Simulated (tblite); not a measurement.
**C3H4ClF (SMILES FC1(Cl)CC1) at GFN1-xTB**

What is the electronic atomisation energy of C3H4ClF at GFN1-xTB? Input form: a Python script.

Program for the calculation: tblite 0.8.0.

19 further runs of the same task are left out: 19 set aside as unsound or not needed.

**1. The structure to begin with**

C3H4ClF: 9 atoms, total charge 0, spin state singlet. SMILES: `FC1(Cl)CC1`. The shape was relaxed beforehand at GFN1-xTB.

Bond lengths: F1–C2 1.349 Å, C2–Cl3 1.739 Å, C2–C4 1.484 Å, C2–C5 1.484 Å, C4–C5 1.512 Å, C4–H6 1.082 Å, C4–H7 1.083 Å, C5–H8 1.083 Å, C5–H9 1.082 Å. Some angles: F1–C2–Cl3 111.3°, F1–C2–C4 116.4°, F1–C2–C5 116.4°, Cl3–C2–C4 121.6°, Cl3–C2–C5 121.7°, C4–C2–C5 61.3°, C2–C4–C5 59.4°, C2–C5–C4 59.4°, C2–C4–H6 118.3°, C2–C4–H7 117.3°.

**2. The harmonic vibrations at GFN1-xTB**

input.xyz reads:

```xyz
9
start geometry
F      0.577183    -1.696218    -0.605797
C      0.628803    -0.463846    -0.059392
Cl     2.237991    -0.074242     0.472614
C     -0.262898     0.560521    -0.657836
C     -0.569411    -0.028991     0.700727
H      0.089227     1.582722    -0.705807
H     -0.882446     0.254614    -1.491436
H     -1.393213    -0.727913     0.772644
H     -0.425226     0.593343     1.574283
```

script.py reads:

```python
import json
import numpy as np
from tblite.interface import Calculator
from tblite.interface import symbols_to_numbers
from ase.data import atomic_masses

symbols = list(map(str, np.loadtxt("input.xyz", skiprows=2, usecols=0, dtype=str, ndmin=1)))
numbers = np.array(symbols_to_numbers(symbols))
positions = np.loadtxt("input.xyz", skiprows=2, usecols=(1, 2, 3), ndmin=2) / 0.5291772

xtb = Calculator("GFN1-xTB", numbers, positions, charge=0, uhf=0)
xtb.set("verbosity", 0)
xtb.set("accuracy", 0.01)
res = xtb.singlepoint()
h = 0.005  # bohr
n = positions.size
H, D = np.zeros((n, n)), np.zeros((n, 3))
for a in range(n):
    g, d = [], []
    for sign in (1, -1):
        x = positions.ravel().copy()
        x[a] += sign * h
        xtb.update(x.reshape(-1, 3))
        y = xtb.singlepoint()
        g.append(y.get('gradient').ravel())
        d.append(y.get('dipole'))
    H[a], D[a] = (g[0] - g[1]) / (2 * h), (d[0] - d[1]) / (2 * h)
mass = np.repeat(atomic_masses[numbers], 3)
H = (H + H.T) / 2 / np.sqrt(np.outer(mass, mass))
# project out translations and rotations
com = positions - atomic_masses[numbers] @ positions / atomic_masses[numbers].sum()
T = [np.tile(v, len(numbers)) for v in np.eye(3)] + [np.cross(com, v).ravel() for v in np.eye(3)]
U, sv, _ = np.linalg.svd((np.array(T) * np.sqrt(mass)).T)
Q = U[:, (sv > 1e-3 * sv.max()).sum():]
w, V = np.linalg.eigh(Q.T @ H @ Q)
freq = np.sign(w) * np.sqrt(np.abs(w)) * 5140.487
inten = (((Q @ V).T / np.sqrt(mass)) @ D) ** 2
inten = inten.sum(axis=1) * 974.88
print(f"E = {res.get('energy'):.8f} Eh, max gradient {np.abs(res.get('gradient')).max():.2e} Eh/bohr")
print("mode   frequency/cm^-1   IR/(km/mol)")
for i, (v, s) in enumerate(zip(freq, inten), 1):
    print(f"{i:4d} {v:14.2f} {s:14.3f}")
zpe = freq[freq > 0].sum() / 2 / 219474.63
print(f"imaginary modes: {(freq < -10).sum()}, zero-point energy {zpe:.6f} Eh = {zpe * 627.5095:.4f} kcal/mol")
out = {k: np.asarray(res.get(k)).tolist() for k in ("energy", "gradient", "charges", "dipole", "orbital-energies", "orbital-occupations")}
out.update(symbols=symbols, positions=(positions * 0.529177210903).tolist(), frequencies=freq.tolist(), intensities=inten.tolist(), zpe=zpe)
json.dump(out, open("results.json", "w"))
```

On the command line:

```console
$ python script.py
```

Output:

```text
E = -17.86747790 Eh, max gradient 2.03e-05 Eh/bohr
mode   frequency/cm^-1   IR/(km/mol)
   1         277.94          0.031
   2         281.06          1.261
   3         357.20         11.374
   4         445.85         12.897
   5         598.18          8.778
   6         766.34          1.200
   7         868.49         37.983
   8         888.57          0.806
   9         982.38          0.557
  10         989.27         46.698
  11        1052.45          3.342
  12        1072.34         44.470
  13        1132.13          0.002
  14        1169.27        169.507
  15        1322.56         40.298
  16        1387.43         16.921
  17        1456.56         77.310
  18        3099.62          0.272
  19        3099.75          4.643
  20        3147.17          0.171
  21        3159.28          3.003
imaginary modes: 0, zero-point energy 0.062772 Eh = 39.3902 kcal/mol
```

It took 0.59 s on 1 thread of Intel Xeon at 2.50GHz (Skylake/Cascade Lake), shared host.

**3. The C atom: the energy at GFN1-xTB**

calc.py reads:

```python
import json
import numpy as np
from tblite.interface import Calculator

symbols = ["C"]
numbers = np.array([6])
positions = np.array([  # bohr
    [0.000000, 0.000000, 0.000000],
])

calculator = Calculator("GFN1-xTB", numbers, positions, charge=0, uhf=2)
calculator.set("verbosity", 0)
calculator.set("accuracy", 0.1)
calculator.add("spin-polarization", 1.0)
sp = calculator.singlepoint()

print(f"Energy: {sp.get('energy') * 2625.4996:.8f} kJ/mol")
eps = np.atleast_2d(sp.get("orbital-energies")) * 27.211386
occ = np.atleast_2d(sp.get("orbital-occupations"))
filled = occ.sum(axis=0) if eps.shape[0] == 1 else occ[0]
homo = np.nonzero(filled > 0.5)[0].max()
print("  MO   occupation   energy/eV")
for i in range(max(0, homo - 4), min(eps.shape[1], homo + 5)):
    print(f"{i + 1:4d} {filled[i]:10.4f} {eps[0, i]:12.4f}")
mu = sp.get("dipole") * 2.541746
print(f"Dipole moment: {np.linalg.norm(mu):.4f} D, components " + " ".join(f"{c:.4f}" for c in mu))
q = sp.get("charges")
print("Charges:", " ".join(f"{s}{i + 1}={c:+.4f}" for i, (s, c) in enumerate(zip(symbols, q))))
out = {k: np.asarray(sp.get(k)).tolist() for k in ("energy", "gradient", "charges", "dipole", "orbital-energies", "orbital-occupations")}
out.update(symbols=symbols, positions=(positions * 0.529177210903).tolist())
json.dump(out, open("results.json", "w"))
```

Run the same way, it converges to -1.78467 Eh (log not shown).

**4. The Cl atom: the energy at GFN1-xTB**

input.xyz reads:

```xyz
1

Cl     0.000000     0.000000     0.000000
```

script.py reads:

```python
"""GFN1-xTB single point"""
import json
import numpy as np
from tblite.interface import Calculator
from tblite.interface import symbols_to_numbers

symbols = list(map(str, np.loadtxt("input.xyz", skiprows=2, usecols=0, dtype=str, ndmin=1)))
numbers = np.array(symbols_to_numbers(symbols))
positions = np.loadtxt("input.xyz", skiprows=2, usecols=(1, 2, 3), ndmin=2) / 0.52917721

calc = Calculator("GFN1-xTB", numbers, positions, charge=0, uhf=1)
calc.set("verbosity", 0)
calc.set("accuracy", 0.1)
calc.add("spin-polarization", 1.0)
res = calc.singlepoint()

print(f"Energy: {res.get('energy'):.8f} Eh")
eps = np.atleast_2d(res.get("orbital-energies")) * 27.211386
occ = np.atleast_2d(res.get("orbital-occupations"))
filled = occ.sum(axis=0) if eps.shape[0] == 1 else occ[0]
homo = np.nonzero(filled > 0.5)[0].max()
print(f"HOMO {eps[0, homo]:.4f} eV")
if homo + 1 < eps.shape[1]:
    print(f"LUMO {eps[0, homo + 1]:.4f} eV, gap {eps[0, homo + 1] - eps[0, homo]:.4f} eV")
mu = res.get("dipole") * 2.541746
print(f"|mu|: {np.linalg.norm(mu):.4f} D, components " + " ".join(f"{c:.4f}" for c in mu))
q = res.get("charges")
print("Charges:", " ".join(f"{s}{i + 1}={c:+.4f}" for i, (s, c) in enumerate(zip(symbols, q))))
out = {k: np.asarray(res.get(k)).tolist() for k in ("energy", "gradient", "charges", "dipole", "orbital-energies", "orbital-occupations")}
out.update(symbols=symbols, positions=(positions * 0.529177210903).tolist())
json.dump(out, open("results.json", "w"))
```

On the command line:

```console
$ python script.py
```

Output:

```text
Energy: -4.17437894 Eh
HOMO -13.3205 eV
LUMO -1.5346 eV, gap 11.7858 eV
|mu|: 0.0000 D, components 0.0000 0.0000 0.0000
Charges: Cl1=+0.0000
```

Run time: 0.33 s. Hardware: 1 thread of Intel Xeon at 2.50GHz (Skylake/Cascade Lake), shared host.

**5. The F atom: the energy at GFN1-xTB**

run.py reads:

```python
import json
import numpy as np
from tblite.interface import Calculator

symbols = ["F"]
numbers = np.array([9])
positions = np.array([
    [0.000000, 0.000000, 0.000000],
]) / 0.5291772  # angstrom to bohr

calculator = Calculator("GFN1-xTB", numbers, positions, charge=0, uhf=1)
calculator.set("accuracy", 0.1)
calculator.add("spin-polarization", 1.0)
res = calculator.singlepoint()

print(f"E(total): {res.get('energy') * 627.5095:.8f} kcal/mol")
eps = np.atleast_2d(res.get("orbital-energies")) * 27.211386
occ = np.atleast_2d(res.get("orbital-occupations"))
filled = occ.sum(axis=0) if eps.shape[0] == 1 else occ[0]
homo = np.nonzero(filled > 0.5)[0].max()
print(f"HOMO {eps[0, homo]:.4f} eV")
if homo + 1 < eps.shape[1]:
    print(f"LUMO {eps[0, homo + 1]:.4f} eV, gap {eps[0, homo + 1] - eps[0, homo]:.4f} eV")
mu = res.get("dipole") * 2.541746
print(f"Dipole moment: {np.linalg.norm(mu):.4f} D, components " + " ".join(f"{c:.4f}" for c in mu))
q = res.get("charges")
print("Charges:", " ".join(f"{s}{i + 1}={c:+.4f}" for i, (s, c) in enumerate(zip(symbols, q))))
out = {k: np.asarray(res.get(k)).tolist() for k in ("energy", "gradient", "charges", "dipole", "orbital-energies", "orbital-occupations")}
out.update(symbols=symbols, positions=(positions * 0.529177210903).tolist())
json.dump(out, open("results.json", "w"))
```

Run the same way, it converges to -5.01191 Eh (log not shown).

**6. The H atom: a single-point energy at GFN1-xTB**

script.py reads:

```python
import json
import numpy as np
from tblite.interface import Calculator
from tblite.interface import symbols_to_numbers

geometry = """
H      0.000000     0.000000     0.000000
"""
lines = [l.split() for l in geometry.strip().splitlines()]
symbols = [l[0] for l in lines]
numbers = np.array(symbols_to_numbers(symbols))
positions = np.array([l[1:4] for l in lines], float) / 0.52917721

xtb = Calculator("GFN1-xTB", numbers, positions, charge=0, uhf=1)
xtb.set("verbosity", 0)
xtb.set("accuracy", 0.1)
xtb.add("spin-polarization", 1.0)
res = xtb.singlepoint()

print(f"Total energy: {res.get('energy'):.8f} Eh")
eps = np.atleast_2d(res.get("orbital-energies")) * 27.211386
occ = np.atleast_2d(res.get("orbital-occupations"))
filled = occ.sum(axis=0) if eps.shape[0] == 1 else occ[0]
homo = np.nonzero(filled > 0.5)[0].max()
print("  MO   occupation   energy/eV")
for i in range(max(0, homo - 4), min(eps.shape[1], homo + 5)):
    print(f"{i + 1:4d} {filled[i]:10.4f} {eps[0, i]:12.4f}")
mu = res.get("dipole") * 2.541746
print(f"|mu|: {np.linalg.norm(mu):.4f} D, components " + " ".join(f"{c:.4f}" for c in mu))
q = res.get("charges")
print("Charges:", " ".join(f"{s}{i + 1}={c:+.4f}" for i, (s, c) in enumerate(zip(symbols, q))))
out = {k: np.asarray(res.get(k)).tolist() for k in ("energy", "gradient", "charges", "dipole", "orbital-energies", "orbital-occupations")}
out.update(symbols=symbols, positions=(positions * 0.529177210903).tolist())
json.dump(out, open("results.json", "w"))
```

On the command line:

```console
$ python script.py
```

Output:

```text
Total energy: -0.43724197 Eh
  MO   occupation   energy/eV
   1     1.0000     -12.8725
   2     0.0000      -4.1209
|mu|: 0.0000 D, components 0.0000 0.0000 0.0000
Charges: H1=+0.0000
```

Wall time 0.21 s (1 thread of Intel Xeon at 2.50GHz (Skylake/Cascade Lake), shared host).

**7. What came out**

At GFN1-xTB:

```
                                      quantity         value
                        molecule: total energy  -17.86748 Eh
                       molecule: dipole moment        2.25 D
                         molecule: HOMO energy     -12.10 eV
                         molecule: LUMO energy      -5.56 eV
                       molecule: HOMO–LUMO gap       6.54 eV
            molecule: largest force on an atom    0.001 eV/Å
          molecule: lowest harmonic wavenumber      278 cm⁻¹
         molecule: highest harmonic wavenumber     3159 cm⁻¹
                   molecule: zero-point energy  164.8 kJ/mol
                          C atom: total energy   -1.78467 Eh
                         C atom: dipole moment        0.00 D
 C atom: HOMO energy (as the program lists it)     -11.29 eV
              C atom: largest force on an atom    0.000 eV/Å
                         Cl atom: total energy   -4.17438 Eh
                        Cl atom: dipole moment        0.00 D
Cl atom: HOMO energy (as the program lists it)     -13.32 eV
Cl atom: LUMO energy (as the program lists it)      -1.53 eV
             Cl atom: largest force on an atom    0.000 eV/Å
                          F atom: total energy   -5.01191 Eh
                         F atom: dipole moment        0.00 D
 F atom: HOMO energy (as the program lists it)     -18.09 eV
              F atom: largest force on an atom    0.000 eV/Å
                          H atom: total energy   -0.43724 Eh
                         H atom: dipole moment        0.00 D
 H atom: HOMO energy (as the program lists it)     -12.87 eV
              H atom: largest force on an atom    0.000 eV/Å
                 electronic atomisation energy     42.945 eV
```

**Reading.** Taking the molecule apart into free atoms costs 42.95 eV (4144 kJ/mol), before zero-point energy and without spin-orbit coupling. Tight-binding and semi-empirical models aren't fitted to free atoms, so this value can be far from the true one. All 21 modes (molecule) are real, so the shape is a minimum at this level. Mulliken charges (molecule) run from -0.27 on F1 to +0.33 on C2.
